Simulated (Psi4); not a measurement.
# BGeNH6 (SMILES B[NH][GeH3]): SVWN5/6-31G(d) (spherical functions), part 2 of 2

Psi4 1.11. The steps go on from the part before.

## (3) The distorted shape

calc.py reads:

```python
import psi4

psi4.set_memory(2200000000)
psi4.set_num_threads(1)
psi4.set_output_file('bgeh6n.out', False)

molecule = psi4.geometry("""
B     -0.686444     0.120733    -0.906941
N      0.164256     0.178333     0.193259
Ge     0.852756    -1.270167     1.122559
H     -1.030344    -0.949467    -1.325041
H     -1.249100     1.647000    -1.674800
H      0.441456     1.089633     0.528459
H      2.389156    -1.223567     1.060859
H      0.302456    -2.523967     0.440559
H      0.404856    -1.184767     2.591659
symmetry c1
""")

options = {'basis': '6-31G*', 'puream': True, 'e_convergence': 1e-09, 'd_convergence': 1e-08, 'scf_type': 'pk', 'dft_radial_points': 99, 'dft_spherical_points': 590}
psi4.set_options(options)

E = psi4.gradient('scf', dft_functional={"name": "SVWN5", "x_functionals": {"LDA_X": {}}, "c_functionals": {"LDA_C_VWN": {}}})
print('gradient / Eh bohr^-1')
print(E.np.round(6))
```

Command:

```sh
$ python calc.py
```

bgeh6n.out:

```text
Psi4 1.11 release

gradient() will perform analytic gradient computation.

   => Loading Basis Set <=

    Name: 6-31G*
    Role: ORBITAL
    Keyword: BASIS

         ---------------------------------------------------------
                                   SCF
                              RKS Reference
                        1 Threads,   2098 MiB Core
         ---------------------------------------------------------

  ==> Geometry <==

    Molecular point group: c1
    Full point group: C1

    Geometry (in Angstrom), charge = 0, multiplicity = 1:

       Center              X                  Y                   Z               Mass
    ------------   -----------------  -----------------  -----------------  -----------------
         B           -1.248909112167     1.008855872490    -1.643617739745    11.009305360000
         N           -0.398209112167     1.066455872490    -0.543417739745    14.003074004430
         GE           0.290290887833    -0.382044127510     0.385882260255    73.921177761000
         H           -1.592809112167    -0.061344127510    -2.061717739745     1.007825032230
         H           -1.811565112167     2.535122872490    -2.411476739745     1.007825032230
         H           -0.121009112167     1.977755872490    -0.208217739745     1.007825032230
         H            1.826690887833    -0.335444127510     0.324182260255     1.007825032230
         H           -0.260009112167    -1.635844127510    -0.296117739745     1.007825032230
         H           -0.157609112167    -0.296644127510     1.854982260255     1.007825032230

  Running in c1 symmetry.

  Rotational constants: A =      1.06890  B =      0.12739  C =      0.11891 [cm^-1]
  Rotational constants: A =  32044.84964  B =   3819.11886  C =   3564.82574 [MHz]
  Nuclear repulsion =  175.843522339760852

  Charge       = 0
  Multiplicity = 1
  Electrons    = 50
  Nalpha       = 25
  Nbeta        = 25

  ==> Algorithm <==

  SCF Algorithm Type is PK.
  DIIS enabled.
  MOM disabled.
  Fractional occupation disabled.
  Guess Type is SAD.
  Energy threshold   = 1.00e-09
  Density threshold  = 1.00e-08
  Integral threshold = 1.00e-12

  ==> Primary Basis <==

  Basis Set: 6-31G*
    Blend: 6-31G*
    Number of shells: 36
    Number of basis functions: 72
    Number of Cartesian functions: 77
    Spherical Harmonics?: true
    Max angular momentum: 2

  ==> DFT Potential <==

   => LibXC <=

    Version 7.1.2

   => Composite Functional: SVWN5 <=

    Slater exchange
    Vosko, Wilk & Nusair (VWN5)

    Deriv               =              1
    GGA                 =          FALSE
    Meta                =          FALSE

    Exchange Hybrid     =          FALSE
    MP2 Hybrid          =          FALSE

   => Exchange Functionals <=

    1.0000         XC_LDA_X

   => Correlation Functionals <=

    1.0000     XC_LDA_C_VWN

   => LibXC Density Thresholds  <==

    XC_LDA_C_VWN:  1.00E-15
    XC_LDA_X:  1.00E-15

   => Molecular Quadrature <=

    Radial Scheme          =       TREUTLER
    Pruning Scheme         =           NONE
    Nuclear Scheme         =       TREUTLER

    Blocking Scheme        =         OCTREE
    BS radius alpha        =              1
    Pruning alpha          =              1
    Radial Points          =             99
    Spherical Points       =            590
    Total Points           =         499965
    Total Blocks           =           3525
    Max Points             =            256
    Max Functions          =             71
    Weights Tolerance      =       1.00E-15

  ==> Integral Setup <==

  Using in-core PK algorithm.
   Calculation information:
      Number of atoms:                   9
      Number of AO shells:              36
      Number of primitives:             97
      Number of atomic orbitals:        77
      Number of basis functions:        72

      Integral cutoff                 1.00e-12
      Number of threads:                 1

  Performing in-core PK
  Using 6909012 doubles for integral storage.
  We computed 206744 shell quartets total.
  Whereas there are 222111 unique shell quartets.

  ==> DiskJK: Disk-Based J/K Matrices <==

    J tasked:                  Yes
    K tasked:                   No
    wK tasked:                  No
    Memory [MiB]:             1367
    Schwarz Cutoff:          1E-12

  Cached 100.0% of DFT collocation blocks in 0.201 [GiB].

  Minimum eigenvalue in the overlap matrix is 1.3542081918E-02.
  Reciprocal condition number of the overlap matrix is 2.9104395541E-03.
    Using symmetric orthogonalization.

  ==> Pre-Iterations <==

  SCF Guess: Superposition of Atomic Densities via on-the-fly atomic UHF (no occupation information).

   -------------------------
    Irrep   Nso     Nmo
   -------------------------
     A         72      72
   -------------------------
    Total      72      72
   -------------------------

  ==> Iterations <==

                        Total Energy        Delta E     RMS |[F,P]|

   @RKS iter SAD: -2152.59104694950520   -2.15259e+03   0.00000e+00
   @RKS iter   1: -2154.15518997329036   -1.56414e+00   4.00979e-02 ADIIS/DIIS
   @RKS iter   2: -2143.04472094981065    1.11105e+01   1.18651e-01 ADIIS
   @RKS iter   3: -2155.21282436689216   -1.21681e+01   2.62543e-02 ADIIS/DIIS
   @RKS iter   4: -2155.85246888243773   -6.39645e-01   5.71655e-03 ADIIS/DIIS
   @RKS iter   5: -2155.92801823588798   -7.55494e-02   2.56272e-03 ADIIS/DIIS
   @RKS iter   6: -2155.93904927097128   -1.10310e-02   1.05682e-03 ADIIS/DIIS
   @RKS iter   7: -2155.94300180043729   -3.95253e-03   1.20717e-04 ADIIS/DIIS
   @RKS iter   8: -2155.94307500580044   -7.32054e-05   2.61542e-05 DIIS
   @RKS iter   9: -2155.94307877120445   -3.76540e-06   3.32045e-06 DIIS
   @RKS iter  10: -2155.94307880946553   -3.82611e-08   6.11168e-07 DIIS
   @RKS iter  11: -2155.94307881095938   -1.49385e-09   1.13206e-07 DIIS
   @RKS iter  12: -2155.94307881101622   -5.68434e-11   2.66006e-08 DIIS
   @RKS iter  13: -2155.94307881101713   -9.09495e-13   2.90661e-09 DIIS
  Energy and wave function converged.

  ==> Post-Iterations <==

   Electrons on quadrature grid:
      Ntotal   =   49.9999975427 ; deviation = -2.457e-06

    Orbital Energies [Eh]
    ---------------------

    Doubly Occupied:

       1A   -396.314662     2A    -49.125137     3A    -43.798420
       4A    -43.797893     5A    -43.797804     6A    -13.876600
       7A     -6.438340     8A     -5.981431     9A     -4.215824
      10A     -4.213913    11A     -4.213601    12A     -1.123779
      13A     -1.121118    14A     -1.120342    15A     -1.118345
      16A     -1.118155    17A     -0.783274    18A     -0.531594
      19A     -0.477973    20A     -0.376508    21A     -0.334509
      22A     -0.331505    23A     -0.319367    24A     -0.264234
      25A     -0.222791

    Virtual:

      26A     -0.029220    27A     -0.024849    28A      0.004934
      29A      0.034250    30A      0.041073    31A      0.048136
      32A      0.075371    33A      0.122712    34A      0.136130
      35A      0.160809    36A      0.183413    37A      0.214181
      38A      0.226694    39A      0.342355    40A      0.379572
      41A      0.433730    42A      0.463799    43A      0.531934
      44A      0.535702    45A      0.561907    46A      0.658007
      47A      0.686257    48A      0.750866    49A      0.795421
      50A      0.843017    51A      0.860337    52A      0.937958
      53A      1.019784    54A      1.044494    55A      1.062808
      56A      1.068285    57A      1.205672    58A      1.216215
      59A      1.232049    60A      1.429139    61A      1.714229
      62A      1.726937    63A      1.759878    64A      2.090617
      65A      2.137398    66A      2.302828    67A      2.504622
      68A      3.172383    69A      3.207543    70A      3.290594
      71A      3.294468    72A      3.327807

    Final Occupation by Irrep:
              A
    DOCC [    25 ]
    NA   [    25 ]
    NB   [    25 ]

  @RKS Final Energy: -2155.94307881101713

   => Energetics <=

    Nuclear Repulsion Energy =            175.8435223397608524
    One-Electron Energy =               -3353.8974792099206752
    Two-Electron Energy =                1110.2201306326414851
    DFT Exchange-Correlation Energy =     -88.1092525734989351
    Empirical Dispersion Energy =           0.0000000000000000
    VV10 Nonlocal Energy =                  0.0000000000000000
    Total Energy =                      -2155.9430788110171306

Computation Completed

Properties will be evaluated at   0.000000,   0.000000,   0.000000 [a0]

Properties computed using the SCF density matrix

 Multipole Moments:

 ------------------------------------------------------------------------------------
     Multipole            Electronic (a.u.)      Nuclear  (a.u.)        Total (a.u.)
 ------------------------------------------------------------------------------------

 L = 1.  Multiply by 2.5417464519 to convert [e a0] to [Debye]
 Dipole X            :          4.1632362           -3.5130228            0.6502134
 Dipole Y            :         -4.9421350            4.6632028           -0.2789322
 Dipole Z            :          5.5210849           -4.6716789            0.8494061
 Magnitude           :                                                    1.1054734

 ------------------------------------------------------------------------------------

	total time  =         10 seconds =       0.17 minutes

         ------------------------------------------------------------
                                   SCF GRAD
         ------------------------------------------------------------

  ==> Geometry <==

    Molecular point group: c1
    Full point group: C1

    Geometry (in Angstrom), charge = 0, multiplicity = 1:

       Center              X                  Y                   Z               Mass
    ------------   -----------------  -----------------  -----------------  -----------------
         B           -1.248909112167     1.008855872490    -1.643617739745    11.009305360000
         N           -0.398209112167     1.066455872490    -0.543417739745    14.003074004430
         GE           0.290290887833    -0.382044127510     0.385882260255    73.921177761000
         H           -1.592809112167    -0.061344127510    -2.061717739745     1.007825032230
         H           -1.811565112167     2.535122872490    -2.411476739745     1.007825032230
         H           -0.121009112167     1.977755872490    -0.208217739745     1.007825032230
         H            1.826690887833    -0.335444127510     0.324182260255     1.007825032230
         H           -0.260009112167    -1.635844127510    -0.296117739745     1.007825032230
         H           -0.157609112167    -0.296644127510     1.854982260255     1.007825032230

  Nuclear repulsion =  175.843522339760852

  ==> Basis Set <==

  Basis Set: 6-31G*
    Blend: 6-31G*
    Number of shells: 36
    Number of basis functions: 72
    Number of Cartesian functions: 77
    Spherical Harmonics?: true
    Max angular momentum: 2

  ==> DirectJKGrad: Integral-Direct SCF Gradients <==

    Gradient:                    1
    J tasked:                  Yes
    K tasked:                   No
    wK tasked:                  No
    Integrals threads:           1
    Schwarz Cutoff:          1E-12

  ==> DFT Potential <==

   => LibXC <=

    Version 7.1.2

   => Composite Functional: SVWN5 <=

    Slater exchange
    Vosko, Wilk & Nusair (VWN5)

    Deriv               =              1
    GGA                 =          FALSE
    Meta                =          FALSE

    Exchange Hybrid     =          FALSE
    MP2 Hybrid          =          FALSE

   => Exchange Functionals <=

    1.0000         XC_LDA_X

   => Correlation Functionals <=

    1.0000     XC_LDA_C_VWN

   => LibXC Density Thresholds  <==

    XC_LDA_C_VWN:  1.00E-15
    XC_LDA_X:  1.00E-15

   => Molecular Quadrature <=

    Radial Scheme          =       TREUTLER
    Pruning Scheme         =           NONE
    Nuclear Scheme         =       TREUTLER

    Blocking Scheme        =         OCTREE
    BS radius alpha        =              1
    Pruning alpha          =              1
    Radial Points          =             99
    Spherical Points       =            590
    Total Points           =         499965
    Total Blocks           =           3525
    Max Points             =            256
    Max Functions          =             71
    Weights Tolerance      =       1.00E-15

  -Total Gradient:
     Atom            X                  Y                   Z
    ------   -----------------  -----------------  -----------------
       1        0.013186697670    -0.051559075409     0.018415388278
       2        0.009516551211     0.002878857758     0.012251476226
       3        0.000334667628    -0.000816038334     0.000524258671
       4        0.003919202822     0.000696795582     0.005044960382
       5       -0.022763935122     0.059205848574    -0.030998658328
       6       -0.004222258458    -0.011522698815    -0.005182078362
       7       -0.002807761478    -0.000360994087     0.000525916576
       8        0.001616740620     0.001909069081     0.002032187991
       9        0.001227040649    -0.000434925448    -0.002604380989

	total time  =          5 seconds =       0.08 minutes
```

The script printed:

```text
gradient / Eh bohr^-1
[[ 0.013187 -0.051559  0.018415]
 [ 0.009517  0.002879  0.012251]
 [ 0.000335 -0.000816  0.000524]
 [ 0.003919  0.000697  0.005045]
 [-0.022764  0.059206 -0.030999]
 [-0.004222 -0.011523 -0.005182]
 [-0.002808 -0.000361  0.000526]
 [ 0.001617  0.001909  0.002032]
 [ 0.001227 -0.000435 -0.002604]]
```

Run time: 16 s. Hardware: 1 thread of AMD EPYC 7R43 (Zen 3), shared host; peak memory 0.51 GiB.

## (4) What came out

What follows sums up all 2 parts.

Level: SVWN5/6-31G* (spherical functions).

| quantity | value |
| --- | --- |
| first shape: total energy | -2156.00419 Eh |
| first shape: dipole moment | 1.99 D |
| first shape: HOMO energy | -6.92 eV |
| first shape: LUMO energy | -0.59 eV |
| first shape: HOMO–LUMO gap | 6.33 eV |
| first shape: largest force on an atom | 0.678 eV/Å |
| distorted shape: total energy | -2155.94308 Eh |
| distorted shape: dipole moment | 2.81 D |
| distorted shape: HOMO energy | -6.06 eV |
| distorted shape: LUMO energy | -0.80 eV |
| distorted shape: HOMO–LUMO gap | 5.27 eV |
| distorted shape: largest force on an atom | 3.630 eV/Å |
| energy change with the B1–H5 bond stretched from 1.199 to 1.799 Å | 1.663 eV |

What this shows: With the B1–H5 bond stretched from 1.199 to 1.799 Å the energy rises by 1.66 eV (160 kJ/mol). The first shape isn't relaxed at this level, so the change isn't measured from a minimum. The largest force (first shape) is 0.68 eV/Å: the shape isn't a stationary point for this species at this level.
